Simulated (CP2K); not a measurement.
**CH3FOSn (SMILES C[O][Sn][F]) at AM1**

Aim: the vertical electron affinity of CH3FOSn at AM1, from 2 runs. 

The results are computed with CP2K 2026.2.

3 further runs of the same task are left out: 1 that didn't finish, 2 set aside as unsound or not needed.

## Step 1: The structure to begin with

CH3FOSn has 7 atoms, charge 0, and is taken as a singlet. SMILES: `C[O][Sn][F]`. The shape comes from GFN2-xTB, which is rough for such elements, and wasn't checked as a minimum. This is one conformer, not always the lowest.

Bond lengths: C1–O2 1.411 Å, O2–Sn3 1.998 Å, Sn3–F4 2.095 Å, C1–H5 1.090 Å, C1–H6 1.092 Å, C1–H7 1.093 Å. Angles: C1–O2–Sn3 159.9°, O2–Sn3–F4 106.2°, O2–C1–H5 110.8°, O2–C1–H6 109.6°, O2–C1–H7 109.2°, H5–C1–H6 108.9°, H5–C1–H7 109.3°, H6–C1–H7 109.0°.

## Step 2: Energy and gradient at AM1

File molecule.xyz:

```xyz
7

C      0.319070     1.029960     0.055160
O      0.169390    -0.268780     0.586460
Sn    -0.326840    -2.200430     0.707380
F     -1.242070    -2.682320    -1.114420
H      0.205460     1.020370    -1.029340
H     -0.436530     1.690600     0.484420
H      1.311520     1.410600     0.310330
```

File gas.inp:

```
&GLOBAL
    PROJECT_NAME gas
    RUN_TYPE ENERGY_FORCE
    PRINT_LEVEL MEDIUM
&END
&FORCE_EVAL
    METHOD QS
    &DFT
        ! Quickstep
        &QS
            METHOD AM1
            EPS_DEFAULT 1.0E-10
            &SE
                &COULOMB
                    CUTOFF [angstrom] 50
                    RC_RANGE [angstrom] 0
                &END
                &EXCHANGE
                    CUTOFF [angstrom] 50
                    RC_RANGE [angstrom] 0
                &END
            &END
        &END
        ! isolated system
        &POISSON
            PERIODIC NONE
            POISSON_SOLVER ANALYTIC
        &END
        &SCF
            SCF_GUESS ATOMIC
            EPS_SCF 1.0E-07
            MAX_SCF 150
            ADDED_MOS 8
            &DIAGONALIZATION
                ALGORITHM STANDARD
            &END
            &MIXING
                METHOD DIRECT_P_MIXING
                ALPHA 0.4
            &END
        &END
        &PRINT
            &MOMENTS
                PERIODIC F
                REFERENCE COM
                MAX_MOMENT 1
            &END
            &MO ON
                ENERGIES T
                OCCUPATION_NUMBERS T
                NDIGITS 6
                &EACH
                    QS_SCF 0
                &END
                ADD_LAST NUMERIC
            &END
            &HIRSHFELD OFF
            &END
        &END
    &END
    &SUBSYS
        ! box in angstrom
        &CELL
            ABC 12.6 14.4 11.8
            PERIODIC NONE
        &END
        &TOPOLOGY
            COORD_FILE_NAME molecule.xyz
            COORD_FILE_FORMAT XYZ
            &CENTER_COORDINATES
            &END
        &END
    &END
    ! extra output
    &PRINT
        &FORCES ON
        &END
    &END
&END
```

Command:

```sh
$ OMP_NUM_THREADS=1 cp2k.psmp gas.inp > gas.out
```

Output (excerpt; [...] marks lines left out):

```text
CP2K| version string:                                       CP2K version 2026.2
[...]
 GLOBAL| Method name                                                        CP2K
[...]
 GLOBAL| Run type                                                   ENERGY_FORCE
[...]
 *** WARNING in qs_environment.F:2210 :: More added MOs requested than     ***
 *** available. The full set of unoccupied MOs will be used. Use           ***
 *** 'ADDED_MOS -1' to always use all available MOs and to get rid of this ***
[...]
                             - Atoms:                                          7
[...]
                             - Spherical basis functions:                     19
[...]
 Number of electrons:                                                         24
[...]
     1 P_Mix/Diag. 0.40E+00    0.0     0.92737139       -34.2817099856 -3.43E+01
[...]
    21 DIIS/Diag.  0.63E-07    0.0     0.00000009       -38.8731901359 -3.55E-14
  *** SCF run converged in    21 steps ***
  Core-core repulsion energy [eV]:                           1226.31134994871786
  Core Hamiltonian energy [eV]:                             -1780.00819468409486
  Two-electron integral energy [eV]:                        -1008.19290756105738
  Electronic energy [eV]:                                   -2284.10464846462355
  Total energy [eV]:                                        -1057.79329851590569
  Atomic reference energy [eV]:                              1054.80525074852699
  Heat of formation [kcal/mol]:                               -68.90602392304528
[...]
 SE_DIPOLE| Moment [Debye]         -0.95457594       0.98049812      -2.85814685
 SE_DIPOLE| Derivative [a.u.]       0.00000000       0.00000000       0.00000000
 ENERGY| Total FORCE_EVAL ( QS ) energy [hartree]            -38.873190135864483
 FORCES| Atomic forces [hartree/bohr]
 FORCES|   Atom     x               y               z               |f|
 FORCES|      1 -8.50050560E-03 -4.77612068E-02  1.17696983E-02   4.99191072E-02
 FORCES|      2  9.45069092E-03  4.13284907E-02 -6.02336323E-03   4.28210299E-02
 FORCES|      3 -2.24938689E-02 -1.79543020E-02 -4.06230574E-02   4.97851774E-02
 FORCES|      4  2.08640079E-02  1.37837065E-02  3.95616734E-02   4.68019592E-02
 FORCES|      5 -2.30281999E-03 -2.28495135E-03 -2.13728507E-02   2.16176486E-02
 FORCES|      6 -1.56233230E-02  9.85287451E-03  1.02299824E-02   2.11144476E-02
 FORCES|      7  1.86058186E-02  3.03538852E-03  6.45791737E-03   1.99272368E-02
 FORCES| Sum     2.53269627E-16  4.99600361E-16 -6.73072709E-16
 FORCES| Total atomic force                                       8.75655695E-16
[...]
```

It took 1.2 s on 1 thread of Intel Xeon Platinum 8488C (Sapphire Rapids), shared host; peak memory 0.19 GiB.

## Step 3: The doublet anion at the same level

molecule.xyz is that of step 2.

File job.inp:

```
&GLOBAL
   PROJECT job
   RUN_TYPE ENERGY_FORCE
   PRINT_LEVEL MEDIUM
&END GLOBAL
&FORCE_EVAL
   METHOD Quickstep
   &DFT
      CHARGE -1
      MULTIPLICITY 2
      UKS T
      &QS
         METHOD AM1
         EPS_DEFAULT 1.0E-10
         &SE
            &COULOMB
               CUTOFF [angstrom] 50
               RC_RANGE [angstrom] 0
            &END COULOMB
            &EXCHANGE
               CUTOFF [angstrom] 50
               RC_RANGE [angstrom] 0
            &END EXCHANGE
         &END SE
      &END QS
      # no periodic images
      &POISSON
         PERIODIC NONE
         POISSON_SOLVER ANALYTIC
      &END POISSON
      # SCF settings
      &SCF
         SCF_GUESS ATOMIC
         EPS_SCF 1.0E-07
         MAX_SCF 80
         ADDED_MOS 8
         &DIAGONALIZATION
            ALGORITHM STANDARD
         &END DIAGONALIZATION
         &MIXING
            METHOD DIRECT_P_MIXING
            ALPHA 0.4
         &END MIXING
      &END SCF
      &PRINT
         &MOMENTS
            PERIODIC F
            REFERENCE COM
            MAX_MOMENT 1
         &END MOMENTS
         &MO ON
            ENERGIES T
            OCCUPATION_NUMBERS T
            NDIGITS 6
            &EACH
               QS_SCF 0
            &END EACH
            ADD_LAST NUMERIC
         &END MO
         &HIRSHFELD OFF
         &END HIRSHFELD
      &END PRINT
   &END DFT
   &SUBSYS
      # vacuum box
      &CELL
         ABC [angstrom] 12.6 14.4 11.8
         PERIODIC NONE
      &END CELL
      &TOPOLOGY
         COORD_FILE_NAME molecule.xyz
         COORD_FILE_FORMAT XYZ
         &CENTER_COORDINATES
         &END CENTER_COORDINATES
      &END TOPOLOGY
   &END SUBSYS
   &PRINT
      &FORCES ON
      &END FORCES
   &END PRINT
&END FORCE_EVAL
```

Command:

```sh
$ OMP_NUM_THREADS=1 cp2k.psmp job.inp > job.out
```

Output (excerpt; [...] marks lines left out):

```text
CP2K| version string:                                       CP2K version 2026.2
[...]
 GLOBAL| Method name                                                        CP2K
[...]
 GLOBAL| Run type                                                   ENERGY_FORCE
[...]
                             - Atoms:                                          7
[...]
                             - Spherical basis functions:                     19
[...]
 Number of electrons:                                                         13
[...]
     1 P_Mix/Diag. 0.40E+00    0.0     0.42894009       -34.5984153794 -3.46E+01
[...]
    38 DIIS/Diag.  0.67E-07    0.0     0.00000010       -38.8935505311 -1.42E-14
  *** SCF run converged in    38 steps ***
  Core-core repulsion energy [eV]:                           1226.31134994871786
  Core Hamiltonian energy [eV]:                             -1807.69899929353869
  Two-electron integral energy [eV]:                         -953.91936740456345
  Electronic energy [eV]:                                   -2284.65868299582053
  Total energy [eV]:                                        -1058.34733304710267
  Atomic reference energy [eV]:                              1054.80525074852699
  Heat of formation [kcal/mol]:                               -81.68236474250276
[...]
 SE_DIPOLE| Moment [Debye]         -0.71438837       0.64994434      -2.04336373
 SE_DIPOLE| Derivative [a.u.]       0.00000000       0.00000000       0.00000000
 ENERGY| Total FORCE_EVAL ( QS ) energy [hartree]            -38.893550531135759
 FORCES| Atomic forces [hartree/bohr]
 FORCES|   Atom     x               y               z               |f|
 FORCES|      1 -1.27147945E-02 -7.36279136E-02  1.91763156E-02   7.71392685E-02
 FORCES|      2  2.25973682E-02  9.40138693E-02 -1.06762742E-02   9.72791422E-02
 FORCES|      3 -2.23893061E-02 -4.81985874E-02 -2.05120340E-02   5.69660284E-02
 FORCES|      4  1.06265660E-02  7.89547173E-03  1.96179870E-02   2.36670191E-02
 FORCES|      5 -1.90565784E-03  5.56949850E-04 -2.27491695E-02   2.28356396E-02
 FORCES|      6 -1.57909902E-02  1.33392780E-02  9.48234684E-03   2.27421769E-02
 FORCES|      7  1.95768144E-02  6.02093219E-03  5.66082811E-03   2.12496650E-02
 FORCES| Sum     2.08166817E-16  1.33226763E-15  8.32667268E-16
 FORCES| Total atomic force                                       1.58480448E-15
[...]
```

It took 1.4 s on 1 thread of Intel Xeon Platinum 8488C (Sapphire Rapids), shared host; peak memory 0.19 GiB.

## Step 4: Outcome

Level: AM1.

| quantity | value |
| --- | --- |
| singlet CH3FOSn: total energy | -38.87319 Eh |
| singlet CH3FOSn: dipole moment | 3.17 D |
| singlet CH3FOSn: HOMO energy | -10.10 eV |
| singlet CH3FOSn: LUMO energy | -0.37 eV |
| singlet CH3FOSn: HOMO–LUMO gap | 9.73 eV |
| singlet CH3FOSn: heat of formation at this unrelaxed shape | -68.9 kcal/mol |
| singlet CH3FOSn: largest force on an atom | 2.567 eV/Å |
| doublet anion: total energy | -38.89355 Eh |
| doublet anion: HOMO energy (highest over α and β) | -0.75 eV |
| doublet anion: LUMO energy (lowest over α and β) | 6.30 eV |
| doublet anion: heat of formation at this unrelaxed shape | -81.7 kcal/mol |
| doublet anion: largest force on an atom | 5.002 eV/Å |
| vertical electron affinity (to the doublet anion) | 0.554 eV |

At fixed nuclei the extra electron is bound by 0.55 eV (12.8 kcal/mol). The largest force (singlet CH3FOSn) is 2.57 eV/Å: the shape isn't a stationary point for this species at this level. A minimal valence basis can't be trusted even for the sign of an electron affinity.
